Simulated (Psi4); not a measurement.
**[CuCl2]− (SMILES [Cl][Cu-][Cl]): HF/def2-SVPD**

Wanted: energy and forces of [CuCl2]−. 

The calculation is run with Psi4 1.11.

8 further runs of the same task are left out: 8 that didn't finish.

## Step 1: The molecule

[CuCl2]− has 3 atoms, charge -1, and is taken as a singlet. SMILES: `[Cl][Cu-][Cl]`. The Cu1–Cl2 distance was set to 3.750 Å, away from the relaxed value. At this shape a bond of the SMILES string is far longer than usual.

Bond lengths: Cu1–Cl3 2.085 Å.

## Step 2: Energy and forces at HF/def2-SVPD

File job.in:

```
memory 1600 MB

molecule {
  -1 1
  Cu     0.017994     0.018938    -1.665802
  Cl    -0.016800    -0.020410     2.083530
  Cl     0.029734     0.036448    -3.750442
  symmetry c1
  no_reorient
  no_com
}

set {
  basis         def2-SVPD
  puream        true
  e_convergence 1e-09
  d_convergence 1e-08
  scf_type      pk
}

e, wfn = gradient("scf", return_wfn=True)
oeprop(wfn, "MAYER_INDICES", "DIPOLE", "WIBERG_LOWDIN_INDICES", title="SCF")
```

Run with:

```console
$ psi4 job.in job.out -n 1
```

job.out:

```text
[...]
  Running in c1 symmetry.
[...]
  Nuclear repulsion =  220.926338913612454
[...]
  Multiplicity = 1
[...]
  Nalpha       = 32
  Nbeta        = 32
[...]
    Number of basis functions: 88
[...]
   @RHF iter   1: -2555.62793184458087   -2.18049e+00   2.32343e-02 DIIS/ADIIS
[...]
   @RHF iter  15: -2557.58159173595595   -1.81899e-12   2.87673e-09 DIIS
[...]
    Orbital Energies [Eh]
    ---------------------
    Doubly Occupied:
       1A   -328.686130     2A   -104.616236     3A   -104.521746
       4A    -40.723489     5A    -35.534906     6A    -35.534906
       7A    -35.532299     8A    -10.376404     9A    -10.279495
      10A     -7.850745    11A     -7.849316    12A     -7.849316
      13A     -7.753117    14A     -7.752859    15A     -7.752859
      16A     -4.922232    17A     -3.240083    18A     -3.236546
      19A     -3.236546    20A     -0.891793    21A     -0.777010
      22A     -0.416043    23A     -0.414328    24A     -0.414328
      25A     -0.402843    26A     -0.402843    27A     -0.296374
      28A     -0.283307    29A     -0.283307    30A     -0.198092
      31A     -0.195398    32A     -0.195398
[...]
  @RHF Final Energy: -2557.58159173595595
   => Energetics <=
    Nuclear Repulsion Energy =            220.9263389136124545
    One-Electron Energy =               -4012.1752726960512518
    Two-Electron Energy =                1233.6673420464821902
    Total Energy =                      -2557.5815917359564082
[...]
  -Total Gradient:
     Atom            X                  Y                   Z
    ------   -----------------  -----------------  -----------------
       1        0.000344339252     0.000443354477    -0.047548997789
       2       -0.000126479460    -0.000136824058     0.012427032730
       3       -0.000217859793    -0.000306530420     0.035121965019
[...]
 Multipole Moments:
 ------------------------------------------------------------------------------------
     Multipole            Electronic (a.u.)      Nuclear  (a.u.)        Total (a.u.)
 ------------------------------------------------------------------------------------
 L = 1.  Multiply by 2.5417464519 to convert [e a0] to [Debye]
 Dipole X            :         -1.3910638            1.4016174            0.0105537
 Dipole Y            :         -1.5439206            1.5530676            0.0091471
 Dipole Z            :        144.2419628         -144.8394989           -0.5975361
 Magnitude           :                                                    0.5976993
[...]
```

Run time: 5.7 s. Hardware: 1 thread of Intel Xeon 6975P-C (Granite Rapids), shared host; peak memory 0.32 GiB.

## Step 3: Results

At HF/def2-SVPD:

| quantity | value |
| --- | --- |
| total energy | -2557.58159 Eh |
| HOMO energy | -5.32 eV |
| LUMO energy | 3.89 eV |
| HOMO–LUMO gap (to an unbound level, set by the basis) | 9.20 eV |
| largest force on an atom | 2.445 eV/Å |
